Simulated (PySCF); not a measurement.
# Ways to converge the SCF of FrO, part 2 of 2

PySCF 2.14.0; each run moves one setting of the base script, with the edits that it forces.

**8. Smearing width 0.05 hartree**

Variant 6 changes smearing width: none → 0.05 hartree; step after the SCF: polarizability → none.

input.py reads:

```python
from pyscf import gto, scf

mol = gto.M(
    atom='Fr 0 0 0; O 0 0 2.609',
    basis='jorge-dzp-dkh',
    charge=0,
    spin=1,
    verbose=4,
)
mf = scf.UHF(mol)
mf = mf.sfx2c1e()
mf = scf.addons.smearing_(mf, sigma=0.05, method='fermi')
mf.kernel()
mf.dip_moment()
print('orbital energies (hartree):', [e[max(0, n-3):n+3].round(4) for e, n in zip(mf.mo_energy, mol.nelec)])
```

On the command line:

```sh
OMP_NUM_THREADS=1 python input.py
```

The program printed:

```text
[... 40 set-up lines left out, the same as in an earlier log ...]
init E= -24306.1821504907
    sigma = 0.05  Optimized mu = -0.389335867523  entropy = 2.75120917212
    Total E(T) = -24318.058607625  Free energy = -24318.1961680836  E0 = -24318.1273878543
cycle= 1 E= -24318.058607625  delta_E= -11.9  |g|= 0.69  |ddm|= 1.51
    sigma = 0.05  Optimized mu = -0.0228345252588  entropy = 4.94941917804
    Total E(T) = -24317.82340333  Free energy = -24318.0708742889  E0 = -24317.9471388094
cycle= 2 E= -24317.82340333  delta_E= 0.235  |g|= 0.722  |ddm|= 1.02
    sigma = 0.05  Optimized mu = -0.223153012414  entropy = 2.7184850926
    Total E(T) = -24318.140922724  Free energy = -24318.2768469787  E0 = -24318.2088848514
cycle= 3 E= -24318.140922724  delta_E= -0.318  |g|= 0.223  |ddm|= 0.751
    sigma = 0.05  Optimized mu = -0.172294449613  entropy = 2.66834475148
    Total E(T) = -24318.1632427691  Free energy = -24318.2966600067  E0 = -24318.2299513879
cycle= 4 E= -24318.1632427691  delta_E= -0.0223  |g|= 0.0726  |ddm|= 0.135
    sigma = 0.05  Optimized mu = -0.141611109736  entropy = 2.43846043804
    Total E(T) = -24318.1896916659  Free energy = -24318.3116146878  E0 = -24318.2506531769
cycle= 5 E= -24318.1896916659  delta_E= -0.0264  |g|= 0.04  |ddm|= 0.125
    sigma = 0.05  Optimized mu = -0.156815206674  entropy = 2.70872119894
    Total E(T) = -24318.163277799  Free energy = -24318.298713859  E0 = -24318.230995829
cycle= 6 E= -24318.163277799  delta_E= 0.0264  |g|= 0.0351  |ddm|= 0.115
    sigma = 0.05  Optimized mu = -0.142150441382  entropy = 2.86065253881
    Total E(T) = -24318.1442863862  Free energy = -24318.2873190131  E0 = -24318.2158026997
cycle= 7 E= -24318.1442863862  delta_E= 0.019  |g|= 0.041  |ddm|= 0.498
    sigma = 0.05  Optimized mu = -0.159971033563  entropy = 2.92711344789
    Total E(T) = -24318.1402220362  Free energy = -24318.2865777086  E0 = -24318.2133998724
cycle= 8 E= -24318.1402220362  delta_E= 0.00406  |g|= 0.0113  |ddm|= 0.0751
    sigma = 0.05  Optimized mu = -0.165594334533  entropy = 3.01284702279
    Total E(T) = -24318.1339341442  Free energy = -24318.2845764953  E0 = -24318.2092553197
cycle= 9 E= -24318.1339341442  delta_E= 0.00629  |g|= 0.00362  |ddm|= 0.0941
    sigma = 0.05  Optimized mu = -0.166211845032  entropy = 3.02467729333
    Total E(T) = -24318.1330583921  Free energy = -24318.2842922567  E0 = -24318.2086753244
cycle= 10 E= -24318.1330583921  delta_E= 0.000876  |g|= 0.000631  |ddm|= 0.0392
    sigma = 0.05  Optimized mu = -0.166445772843  entropy = 3.0241379398
    Total E(T) = -24318.1330820683  Free energy = -24318.2842889653  E0 = -24318.2086855168
cycle= 11 E= -24318.1330820683  delta_E= -2.37e-05  |g|= 0.000232  |ddm|= 0.00407
    sigma = 0.05  Optimized mu = -0.166402869186  entropy = 3.0242267687
    Total E(T) = -24318.1330776543  Free energy = -24318.2842889928  E0 = -24318.2086833235
cycle= 12 E= -24318.1330776543  delta_E= 4.41e-06  |g|= 8.14e-05  |ddm|= 0.000377
    sigma = 0.05  Optimized mu = -0.166383517476  entropy = 3.0243749926
    Total E(T) = -24318.1330701547  Free energy = -24318.2842889044  E0 = -24318.2086795295
cycle= 13 E= -24318.1330701547  delta_E= 7.5e-06  |g|= 4.82e-06  |ddm|= 0.000824
    sigma = 0.05  Optimized mu = -0.166383058913  entropy = 3.02437179367
    Total E(T) = -24318.1330703143  Free energy = -24318.284288904  E0 = -24318.2086796092
cycle= 14 E= -24318.1330703143  delta_E= -1.6e-07  |g|= 1.03e-06  |ddm|= 4e-05
    sigma = 0.05  Optimized mu = -0.166383257464  entropy = 3.02437118796
    Total E(T) = -24318.1330703446  Free energy = -24318.284288904  E0 = -24318.2086796243
cycle= 15 E= -24318.1330703446  delta_E= -3.03e-08  |g|= 6.8e-07  |ddm|= 2.2e-06
    sigma = 0.05  Optimized mu = -0.166383326963  entropy = 3.02436989412
    Total E(T) = -24318.1330704093  Free energy = -24318.284288904  E0 = -24318.2086796567
cycle= 16 E= -24318.1330704093  delta_E= -6.47e-08  |g|= 5.06e-08  |ddm|= 9.18e-06
    sigma = 0.05  Optimized mu = -0.166383322227  entropy = 3.02436995273
    Total E(T) = -24318.1330704063  Free energy = -24318.284288904  E0 = -24318.2086796552
cycle= 17 E= -24318.1330704063  delta_E= 2.95e-09  |g|= 2.04e-08  |ddm|= 4.14e-07
    sigma = 0.05  Optimized mu = -0.166383321923  entropy = 3.02436996642
    Total E(T) = -24318.1330704057  Free energy = -24318.284288904  E0 = -24318.2086796548
cycle= 18 E= -24318.1330704057  delta_E= 6.77e-10  |g|= 1.48e-08  |ddm|= 1.44e-07
    sigma = 0.05  Optimized mu = -0.166383322748  entropy = 3.02436996216
    Total E(T) = -24318.1330704059  Free energy = -24318.284288904  E0 = -24318.2086796549
Extra cycle  E= -24318.1330704059  delta_E= -2.18e-10  |g|= 2.01e-08  |ddm|= 8.07e-08
converged SCF energy = -24318.1330704059  <S^2> = -7.1054274e-14  2S+1 = 1
Dipole moment(X, Y, Z, Debye):  0.00000,  0.00000, -9.00156
orbital energies (hartree): [array([-0.2469, -0.2428, -0.2428,  0.0234,  0.2174,  0.2174]), array([-0.6011, -0.2469, -0.2428, -0.2428,  0.0234,  0.2174])]
```

Wall time 1.7 s (1 thread of AMD EPYC 9R45, shared host).

This run: E(SCF) = -24318.133070 Eh, ⟨S²⟩ = 0.000, μ = 9.00 D.

Smearing with one chemical potential does not keep the typed spin. The energy is that at the smeared occupations, without the entropy term. Smearing with one chemical potential need not keep the typed spin, and ⟨S²⟩ has no meaning at fractional occupations. Both spins end with the same levels: the smearing has lost the typed open shell.

**9. Side by side**

What follows sums up all 2 parts.

```csv
run,E(SCF) (hartree),from base (eV),cycles,"gap, α spin (eV)",SCF dipole (D)
base,-24318.414748,0,11,9.42,9.76
DIIS space 20,-24318.414748,0.0000,11,9.42,9.76
DIIS space 4,-24318.414748,0.0000,12,9.42,9.76
damping 0.8,-24318.414748,0.0000,16,9.42,9.76
point-group symmetry on,-24318.414748,0.0000,11,9.42,9.76
smearing width 0.2 hartree (poor choice),-24317.016056,not comparable,16,n/a,1.33
smearing width 0.05 hartree,-24318.133070,not comparable,18,n/a,9.00
```

Wall time on 1 thread of AMD EPYC 9R45, shared host, start-up included: base 2.2 s; DIIS space 20 2.1 s; DIIS space 4 2.2 s; damping 0.8 2.2 s; point-group symmetry on 2 s; smearing width 0.2 hartree (poor choice) 1.6 s; smearing width 0.05 hartree 1.7 s.

Distance from each run's final energy (log10 hartree) by cycle:

```csv
run,cycle 1,cycle 2,cycle 3,cycle 5,cycle 8,cycle 12
base,-0.9,-1.5,-2.8,-4.4,-7.2,done
DIIS space 20,-0.9,-1.5,-2.8,-4.4,-7.2,done
DIIS space 4,-0.9,-1.5,-2.8,-4.4,-6.8,< -11
damping 0.8,-0.9,-1.3,-1.6,-2.0,-3.2,-5.8
point-group symmetry on,-0.9,-1.5,-2.8,-4.4,-7.2,done
smearing width 0.2 hartree (poor choice),-1.0,-1.9,-1.2,-3.3,-4.5,-8.3
smearing width 0.05 hartree,-1.1,-0.5,-2.1,-1.2,-2.1,-5.1
```

What this shows: The SCF energy stays the same, to the digits that matter, with DIIS space 20 or DIIS space 4 or damping 0.8 or point-group symmetry on. The base needs 11 cycles and the run with damping 0.8 needs 16. Rows marked «poor choice» come from settings spoiled on purpose.
